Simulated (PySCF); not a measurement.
# C₄H₄BFO: core binding energies at several levels of theory, part 2 of 4

PySCF 2.14.0. Atoms count from 0.

## Step 5: X-ray photoelectron lines: PBE0, X2C

The job: settings as JSON, then the geometry in Å.

```
{"job": {"kind": "xps", "xc": "PBE0"}, "charge": 0, "multiplicity": 1}
B      1.834939     0.113399    -1.081007
C      0.537473    -0.007058    -0.322286
C     -0.150727     0.876169     0.495885
C     -1.336051     0.249939     0.940303
C     -1.284390    -0.989301     0.352939
F     -2.118212    -1.983731     0.415740
O     -0.220229    -1.175430    -0.383289
H      2.247458    -0.793740    -1.760230
H      2.446820     1.150427    -0.987755
H      0.190285     1.881456     0.738525
H     -2.120348     0.628745     1.589304
```

Level: delta-SCF UKS PBE0, pcX-2 on the ionised atom, pcseg-1 elsewhere, spin-free X2C.

Output:

```text
ground state, core basis on atom 0 (B), 149 functions
  cycle   1  E = -354.36649744  |g| = 6.02e-01
  cycle   2  E = -354.25805456  |g| = 9.52e-01
  cycle   3  E = -354.44808399  |g| = 1.04e-01
  cycle   4  E = -354.44982534  |g| = 5.97e-02
  cycle   5  E = -354.45063306  |g| = 1.50e-02
  cycle   6  E = -354.45068685  |g| = 5.72e-03
  cycle   7  E = -354.45069399  |g| = 1.56e-03
  cycle   8  E = -354.45069427  |g| = 2.16e-04
  E(ground) = -354.45035170 Eh
hole in B 1s of atom 0
  cycle   1  E = -346.85809092  |g| = 1.16e+00
  cycle   2  E = -345.72803710  |g| = 1.65e+00
  cycle   3  E = -347.08340848  |g| = 5.54e-01
  cycle   4  E = -347.25568223  |g| = 2.61e-01
  cycle   5  E = -347.28955602  |g| = 1.00e-01
  cycle   6  E = -347.29438442  |g| = 2.70e-02
  cycle   7  E = -347.29525140  |g| = 1.42e-02
  cycle   8  E = -347.29572996  |g| = 1.04e-02
  cycle   9  E = -347.29619258  |g| = 8.51e-03
  cycle  10  E = -347.29688164  |g| = 6.68e-03
  cycle  11  E = -347.29690006  |g| = 3.33e-03
  cycle  12  E = -347.29690757  |g| = 6.79e-04
  cycle  13  E = -347.29691097  |g| = 2.43e-04
  E(ion) = -347.29656189 Eh   <S^2> = 1.0139   hole on atom = 1.000   binding energy = 194.665 eV
ground state, core basis on atom 1 (C), 149 functions
  cycle   1  E = -354.46277734  |g| = 6.16e-02
  cycle   2  E = -354.46270501  |g| = 2.95e-02
  cycle   3  E = -354.46275073  |g| = 2.57e-02
  cycle   4  E = -354.46290782  |g| = 4.72e-03
  cycle   5  E = -354.46291117  |g| = 8.38e-04
  cycle   6  E = -354.46291224  |g| = 2.60e-04
  E(ground) = -354.46262925 Eh
hole in C 1s of atom 1
  cycle   1  E = -343.19129949  |g| = 1.52e+00
  cycle   2  E = -342.34492689  |g| = 1.96e+00
  cycle   3  E = -343.69206504  |g| = 3.91e-01
  cycle   4  E = -343.73639039  |g| = 2.34e-01
  cycle   5  E = -343.76307793  |g| = 5.64e-02
  cycle   6  E = -343.76445470  |g| = 1.68e-02
  cycle   7  E = -343.76457413  |g| = 6.78e-03
  cycle   8  E = -343.76459304  |g| = 2.57e-03
  cycle   9  E = -343.76459839  |g| = 8.79e-04
  cycle  10  E = -343.76460007  |g| = 4.60e-04
  E(ion) = -343.76431434 Eh   <S^2> = 0.7675   hole on atom = 1.000   binding energy = 291.116 eV
ground state, core basis on atom 2 (C), 149 functions
  cycle   1  E = -354.46067592  |g| = 6.20e-02
  cycle   2  E = -354.46046841  |g| = 3.68e-02
  cycle   3  E = -354.46049733  |g| = 3.48e-02
  cycle   4  E = -354.46079731  |g| = 5.17e-03
  cycle   5  E = -354.46080275  |g| = 5.20e-04
  cycle   6  E = -354.46080207  |g| = 1.54e-04
  E(ground) = -354.46050662 Eh
hole in C 1s of atom 2
  cycle   1  E = -343.20057285  |g| = 1.52e+00
  cycle   2  E = -342.57029144  |g| = 1.81e+00
  cycle   3  E = -343.69023520  |g| = 4.34e-01
  cycle   4  E = -343.73435819  |g| = 3.03e-01
  cycle   5  E = -343.77201502  |g| = 5.94e-02
  cycle   6  E = -343.77338884  |g| = 1.81e-02
  cycle   7  E = -343.77353940  |g| = 7.85e-03
  cycle   8  E = -343.77358228  |g| = 3.64e-03
  cycle   9  E = -343.77360203  |g| = 1.93e-03
  cycle  10  E = -343.77361402  |g| = 1.35e-03
  cycle  11  E = -343.77361800  |g| = 4.66e-04
  E(ion) = -343.77339164 Eh   <S^2> = 0.7762   hole on atom = 1.000   binding energy = 290.811 eV
ground state, core basis on atom 3 (C), 149 functions
  cycle   1  E = -354.46161384  |g| = 6.06e-02
  cycle   2  E = -354.46154550  |g| = 2.55e-02
  cycle   3  E = -354.46156271  |g| = 2.40e-02
  cycle   4  E = -354.46170552  |g| = 2.81e-03
  cycle   5  E = -354.46170852  |g| = 2.80e-04
  E(ground) = -354.46141848 Eh
hole in C 1s of atom 3
  cycle   1  E = -343.21031807  |g| = 1.52e+00
  cycle   2  E = -342.61376362  |g| = 1.78e+00
  cycle   3  E = -343.68131035  |g| = 4.65e-01
  cycle   4  E = -343.73381056  |g| = 3.17e-01
  cycle   5  E = -343.77753580  |g| = 6.38e-02
  cycle   6  E = -343.77895658  |g| = 2.12e-02
  cycle   7  E = -343.77911240  |g| = 5.59e-03
  cycle   8  E = -343.77913092  |g| = 2.15e-03
  cycle   9  E = -343.77913700  |g| = 9.88e-04
  cycle  10  E = -343.77913987  |g| = 7.01e-04
  cycle  11  E = -343.77913964  |g| = 2.63e-04
  E(ion) = -343.77893761 Eh   <S^2> = 0.7668   hole on atom = 1.000   binding energy = 290.685 eV
ground state, core basis on atom 4 (C), 149 functions
  cycle   1  E = -354.46825270  |g| = 6.74e-02
  cycle   2  E = -354.46793441  |g| = 5.18e-02
  cycle   3  E = -354.46837129  |g| = 2.62e-02
  cycle   4  E = -354.46852692  |g| = 5.03e-03
  cycle   5  E = -354.46853323  |g| = 3.32e-04
  E(ground) = -354.46836788 Eh
hole in C 1s of atom 4
  cycle   1  E = -343.08011723  |g| = 1.52e+00
  cycle   2  E = -339.40715434  |g| = 3.04e+00
  cycle   3  E = -343.28612392  |g| = 8.41e-01
  cycle   4  E = -343.57818917  |g| = 4.53e-01
  cycle   5  E = -343.64949044  |g| = 1.14e-01
  cycle   6  E = -343.65456880  |g| = 5.89e-02
  cycle   7  E = -343.65583184  |g| = 2.61e-02
  cycle   8  E = -343.65613527  |g| = 5.31e-03
  cycle   9  E = -343.65616716  |g| = 3.31e-03
  cycle  10  E = -343.65618678  |g| = 1.99e-03
  cycle  11  E = -343.65620307  |g| = 1.09e-03
  cycle  12  E = -343.65620635  |g| = 5.76e-04
  cycle  13  E = -343.65620681  |g| = 2.29e-04
  E(ion) = -343.65603005 Eh   <S^2> = 0.7884   hole on atom = 1.000   binding energy = 294.219 eV
ground state, core basis on atom 5 (F), 149 functions
  cycle   1  E = -354.50924694  |g| = 1.12e-01
  cycle   2  E = -354.50898621  |g| = 5.80e-02
  cycle   3  E = -354.50912134  |g| = 4.97e-02
  cycle   4  E = -354.50949408  |g| = 2.56e-03
  cycle   5  E = -354.50949668  |g| = 9.77e-04
  cycle   6  E = -354.50949608  |g| = 1.28e-04
  E(ground) = -354.50932181 Eh
hole in F 1s of atom 5
  cycle   1  E = -328.11720367  |g| = 2.59e+00
  cycle   2  E = -326.75223268  |g| = 2.60e+00
  cycle   3  E = -328.11911840  |g| = 1.16e+00
  cycle   4  E = -328.90562296  |g| = 4.85e-01
  cycle   5  E = -329.01271070  |g| = 1.63e-01
  cycle   6  E = -329.02105085  |g| = 9.51e-02
  cycle   7  E = -329.02512872  |g| = 3.35e-02
  cycle   8  E = -329.02563439  |g| = 7.21e-03
  cycle   9  E = -329.02565441  |g| = 2.21e-03
  cycle  10  E = -329.02565642  |g| = 7.27e-04
  cycle  11  E = -329.02565732  |g| = 2.79e-04
  E(ion) = -329.02547591 Eh   <S^2> = 0.7552   hole on atom = 1.000   binding energy = 693.451 eV
ground state, core basis on atom 6 (O), 149 functions
  cycle   1  E = -354.48621952  |g| = 1.19e-01
  cycle   2  E = -354.48478322  |g| = 1.24e-01
  cycle   3  E = -354.48704958  |g| = 3.49e-02
  cycle   4  E = -354.48721490  |g| = 1.49e-02
  cycle   5  E = -354.48725684  |g| = 1.08e-03
  cycle   6  E = -354.48725926  |g| = 3.48e-04
  E(ground) = -354.48716118 Eh
hole in O 1s of atom 6
  cycle   1  E = -333.81561777  |g| = 2.24e+00
  cycle   2  E = -333.19678895  |g| = 2.30e+00
  cycle   3  E = -334.50889093  |g| = 5.51e-01
  cycle   4  E = -334.56677460  |g| = 3.87e-01
  cycle   5  E = -334.64234136  |g| = 5.60e-02
  cycle   6  E = -334.64335846  |g| = 2.77e-02
  cycle   7  E = -334.64362642  |g| = 4.81e-03
  cycle   8  E = -334.64363554  |g| = 1.49e-03
  cycle   9  E = -334.64363751  |g| = 8.42e-04
  cycle  10  E = -334.64363747  |g| = 2.94e-04
  E(ion) = -334.64344611 Eh   <S^2> = 0.7587   hole on atom = 1.000   binding energy = 539.975 eV
```

Run time: 58 s. Hardware: 1 thread of Arm Neoverse V1, shared host; peak memory 0.58 GiB.

The holes in one table. −ε is the ground-state orbital energy:

| hole | stands for | environment | ΔSCF (eV) | −ε (eV) | ⟨S²⟩ |
| --- | --- | --- | --- | --- | --- |
| B1s on B0 | B0 | boron bonded to C, 2 H | 194.66 (doubtful) | 184.5 | 1.014 |
| C1s on C1 | C1 | substituted aromatic carbon next to the ring oxygen | 291.12 | 279.7 | 0.768 |
| C1s on C2 | C2 | aromatic CH | 290.81 | 279.4 | 0.776 |
| C1s on C3 | C3 | aromatic CH | 290.69 | 279.2 | 0.767 |
| C1s on C4 | C4 | aromatic carbon bearing fluorine | 294.22 | 282.9 | 0.788 |
| F1s on F5 | F5 | aryl fluorine | 693.45 | 676.4 | 0.755 |
| O1s on O6 | O6 | aromatic ring oxygen | 539.97 | 525.7 | 0.759 |

Doubtful: the ion did not converge, its hole moved, or its ⟨S²⟩ is well above 0.75.

## Step 6: Core holes by ΔSCF: PBE, X2C

Same as in step 5 but for these lines:

```diff
@@ -1,2 +1,2 @@
-{"job": {"kind": "xps", "xc": "PBE0"}, "charge": 0, "multiplicity": 1}
+{"job": {"kind": "xps", "xc": "PBE"}, "charge": 0, "multiplicity": 1}
 B      1.834939     0.113399    -1.081007
```

With the program's defaults for keys left out, this is: delta-SCF UKS PBE, pcX-2 on the ionised atom, pcseg-1 elsewhere, spin-free X2C.

Output:

```text
ground state, core basis on atom 0 (B), 149 functions
  cycle   1  E = -354.34201559  |g| = 6.51e-01
  cycle   2  E = -354.01636083  |g| = 1.35e+00
  cycle   3  E = -354.43181887  |g| = 2.38e-01
  cycle   4  E = -354.44291997  |g| = 1.07e-01
  cycle   5  E = -354.44542845  |g| = 4.25e-02
  cycle   6  E = -354.44591948  |g| = 1.61e-02
  cycle   7  E = -354.44597449  |g| = 4.02e-03
  cycle   8  E = -354.44597791  |g| = 1.12e-03
  cycle   9  E = -354.44597873  |g| = 2.30e-04
  E(ground) = -354.44551237 Eh
hole in B 1s of atom 0
  cycle   1  E = -346.86827322  |g| = 1.17e+00
  cycle   2  E = -345.07353481  |g| = 1.98e+00
  cycle   3  E = -346.98021848  |g| = 6.95e-01
  cycle   4  E = -347.16083223  |g| = 4.88e-01
  cycle   5  E = -347.29545486  |g| = 1.70e-01
  cycle   6  E = -347.30639988  |g| = 7.28e-02
  cycle   7  E = -347.30892876  |g| = 3.95e-02
  cycle   8  E = -347.30972377  |g| = 9.10e-03
  cycle   9  E = -347.30983593  |g| = 6.81e-03
  cycle  10  E = -347.30988100  |g| = 4.76e-03
  cycle  11  E = -347.30992274  |g| = 1.68e-03
  cycle  12  E = -347.30992379  |g| = 1.04e-03
  cycle  13  E = -347.30992408  |g| = 1.97e-04
  E(ion) = -347.30944461 Eh   <S^2> = 0.8882   hole on atom = 1.000   binding energy = 194.182 eV
ground state, core basis on atom 1 (C), 149 functions
  cycle   1  E = -354.45678297  |g| = 7.63e-02
  cycle   2  E = -354.45622408  |g| = 5.40e-02
  cycle   3  E = -354.45600193  |g| = 6.00e-02
  cycle   4  E = -354.45690071  |g| = 1.70e-02
  cycle   5  E = -354.45697542  |g| = 3.08e-03
  cycle   6  E = -354.45697794  |g| = 1.06e-03
  cycle   7  E = -354.45697871  |g| = 2.22e-04
  E(ground) = -354.45657666 Eh
hole in C 1s of atom 1
  cycle   1  E = -343.20027154  |g| = 1.53e+00
  cycle   2  E = -341.20202694  |g| = 2.58e+00
  cycle   3  E = -343.60937986  |g| = 5.91e-01
  cycle   4  E = -343.61279238  |g| = 5.80e-01
  cycle   5  E = -343.76920272  |g| = 1.04e-01
  cycle   6  E = -343.77396405  |g| = 2.25e-02
  cycle   7  E = -343.77401024  |g| = 2.20e-02
  cycle   8  E = -343.77421505  |g| = 4.75e-03
  cycle   9  E = -343.77422467  |g| = 1.41e-03
  cycle  10  E = -343.77422556  |g| = 4.84e-04
  E(ion) = -343.77382149 Eh   <S^2> = 0.7635   hole on atom = 1.000   binding energy = 290.693 eV
ground state, core basis on atom 2 (C), 149 functions
  cycle   1  E = -354.45489393  |g| = 7.69e-02
  cycle   2  E = -354.45401147  |g| = 6.35e-02
  cycle   3  E = -354.45362963  |g| = 7.27e-02
  cycle   4  E = -354.45501869  |g| = 1.52e-02
  cycle   5  E = -354.45507063  |g| = 1.60e-03
  cycle   6  E = -354.45507112  |g| = 4.68e-04
  E(ground) = -354.45466685 Eh
hole in C 1s of atom 2
  cycle   1  E = -343.21198443  |g| = 1.53e+00
  cycle   2  E = -341.85089113  |g| = 2.27e+00
  cycle   3  E = -343.59187597  |g| = 6.53e-01
  cycle   4  E = -343.63888852  |g| = 5.75e-01
  cycle   5  E = -343.77541891  |g| = 1.47e-01
  cycle   6  E = -343.78074699  |g| = 9.18e-02
  cycle   7  E = -343.78488243  |g| = 3.60e-02
  cycle   8  E = -343.78553233  |g| = 1.07e-02
  cycle   9  E = -343.78558055  |g| = 3.69e-03
  cycle  10  E = -343.78558619  |g| = 6.95e-04
  cycle  11  E = -343.78558680  |g| = 3.09e-04
  E(ion) = -343.78527746 Eh   <S^2> = 0.7662   hole on atom = 1.000   binding energy = 290.329 eV
ground state, core basis on atom 3 (C), 149 functions
  cycle   1  E = -354.45560067  |g| = 7.49e-02
  cycle   2  E = -354.45527635  |g| = 4.14e-02
  cycle   3  E = -354.45504273  |g| = 5.02e-02
  cycle   4  E = -354.45569393  |g| = 8.52e-03
  cycle   5  E = -354.45571535  |g| = 1.23e-03
  cycle   6  E = -354.45571509  |g| = 5.49e-04
  cycle   7  E = -354.45571464  |g| = 1.88e-04
  E(ground) = -354.45531750 Eh
hole in C 1s of atom 3
  cycle   1  E = -343.21730926  |g| = 1.53e+00
  cycle   2  E = -341.78518593  |g| = 2.30e+00
  cycle   3  E = -343.54299634  |g| = 7.13e-01
  cycle   4  E = -343.61042506  |g| = 6.09e-01
  cycle   5  E = -343.77792302  |g| = 1.64e-01
  cycle   6  E = -343.78626613  |g| = 7.16e-02
  cycle   7  E = -343.78794616  |g| = 1.83e-02
  cycle   8  E = -343.78809352  |g| = 6.23e-03
  cycle   9  E = -343.78810899  |g| = 2.54e-03
  cycle  10  E = -343.78811285  |g| = 5.28e-04
  cycle  11  E = -343.78811258  |g| = 1.97e-04
  E(ion) = -343.78782746 Eh   <S^2> = 0.7625   hole on atom = 1.000   binding energy = 290.277 eV
ground state, core basis on atom 4 (C), 149 functions
  cycle   1  E = -354.46165845  |g| = 8.30e-02
  cycle   2  E = -354.46013224  |g| = 8.91e-02
  cycle   3  E = -354.46128559  |g| = 5.33e-02
  cycle   4  E = -354.46193372  |g| = 2.08e-02
  cycle   5  E = -354.46204974  |g| = 2.50e-03
  cycle   6  E = -354.46205002  |g| = 1.13e-03
  cycle   7  E = -354.46205032  |g| = 1.43e-04
  E(ground) = -354.46180824 Eh
hole in C 1s of atom 4
  cycle   1  E = -343.09458272  |g| = 1.54e+00
  cycle   2  E = -336.37961386  |g| = 3.81e+00
  cycle   3  E = -342.11122955  |g| = 1.71e+00
  cycle   4  E = -343.52237066  |g| = 6.20e-01
  cycle   5  E = -343.62602013  |g| = 3.16e-01
  cycle   6  E = -343.64556715  |g| = 2.42e-01
  cycle   7  E = -343.66595957  |g| = 8.02e-02
  cycle   8  E = -343.66891734  |g| = 3.14e-02
  cycle   9  E = -343.66940104  |g| = 6.87e-03
  cycle  10  E = -343.66942443  |g| = 2.50e-03
  cycle  11  E = -343.66942759  |g| = 1.15e-03
  cycle  12  E = -343.66942862  |g| = 4.74e-04
  E(ion) = -343.66916399 Eh   <S^2> = 0.7705   hole on atom = 1.000   binding energy = 293.683 eV
ground state, core basis on atom 5 (F), 149 functions
  cycle   1  E = -354.50279047  |g| = 1.41e-01
  cycle   2  E = -354.50174462  |g| = 9.69e-02
  cycle   3  E = -354.50184252  |g| = 9.34e-02
  cycle   4  E = -354.50312589  |g| = 6.99e-03
  cycle   5  E = -354.50313834  |g| = 1.92e-03
  cycle   6  E = -354.50313789  |g| = 7.44e-04
  cycle   7  E = -354.50313833  |g| = 1.67e-04
  E(ground) = -354.50287893 Eh
hole in F 1s of atom 5
  cycle   1  E = -328.11633818  |g| = 2.61e+00
  cycle   2  E = -325.11432171  |g| = 3.02e+00
  cycle   3  E = -326.46394817  |g| = 1.82e+00
  cycle   4  E = -328.85155957  |g| = 6.01e-01
  cycle   5  E = -328.92220512  |g| = 4.40e-01
  cycle   6  E = -328.99711530  |g| = 2.55e-01
  cycle   7  E = -329.02513044  |g| = 9.91e-02
  cycle   8  E = -329.02918212  |g| = 9.23e-03
  cycle   9  E = -329.02920221  |g| = 5.73e-03
  cycle  10  E = -329.02922046  |g| = 1.98e-03
  cycle  11  E = -329.02922158  |g| = 4.80e-04
  E(ion) = -329.02895415 Eh   <S^2> = 0.7542   hole on atom = 1.000   binding energy = 693.181 eV
ground state, core basis on atom 6 (O), 149 functions
  cycle   1  E = -354.47951562  |g| = 1.36e-01
  cycle   2  E = -354.47534864  |g| = 1.75e-01
  cycle   3  E = -354.47954106  |g| = 7.42e-02
  cycle   4  E = -354.48017122  |g| = 4.20e-02
  cycle   5  E = -354.48056423  |g| = 3.35e-03
  cycle   6  E = -354.48056646  |g| = 1.48e-03
  cycle   7  E = -354.48056686  |g| = 3.61e-04
  E(ground) = -354.48042424 Eh
hole in O 1s of atom 6
  cycle   1  E = -333.82052644  |g| = 2.26e+00
  cycle   2  E = -332.03510860  |g| = 2.93e+00
  cycle   3  E = -334.21720397  |g| = 9.22e-01
  cycle   4  E = -334.34768234  |g| = 7.46e-01
  cycle   5  E = -334.63269035  |g| = 1.88e-01
  cycle   6  E = -334.64326893  |g| = 1.22e-01
  cycle   7  E = -334.64883851  |g| = 3.44e-02
  cycle   8  E = -334.64936398  |g| = 1.91e-02
  cycle   9  E = -334.64955402  |g| = 3.78e-03
  cycle  10  E = -334.64956050  |g| = 8.58e-04
  cycle  11  E = -334.64956077  |g| = 2.35e-04
  E(ion) = -334.64928095 Eh   <S^2> = 0.7570   hole on atom = 1.000   binding energy = 539.633 eV
```

Run time: 30 s. Hardware: 1 thread of Arm Neoverse V1, shared host; peak memory 0.58 GiB.

Binding energies by hole, beside the orbital energy of the ground state; the difference holds orbital relaxation and, for a density functional, its self-interaction error:

| hole | stands for | environment | ΔSCF (eV) | −ε (eV) | ⟨S²⟩ |
| --- | --- | --- | --- | --- | --- |
| B1s on B0 | B0 | boron bonded to C, 2 H | 194.18 (doubtful) | 176.8 | 0.888 |
| C1s on C1 | C1 | substituted aromatic carbon next to the ring oxygen | 290.69 | 270.4 | 0.764 |
| C1s on C2 | C2 | aromatic CH | 290.33 | 270.1 | 0.766 |
| C1s on C3 | C3 | aromatic CH | 290.28 | 269.9 | 0.762 |
| C1s on C4 | C4 | aromatic carbon bearing fluorine | 293.68 | 273.5 | 0.771 |
| F1s on F5 | F5 | aryl fluorine | 693.18 | 662.4 | 0.754 |
| O1s on O6 | O6 | aromatic ring oxygen | 539.63 | 513.2 | 0.757 |

Doubtful: the ion did not converge, its hole moved, or its ⟨S²⟩ is well above 0.75.

(Part 2 of 4 ends here.)
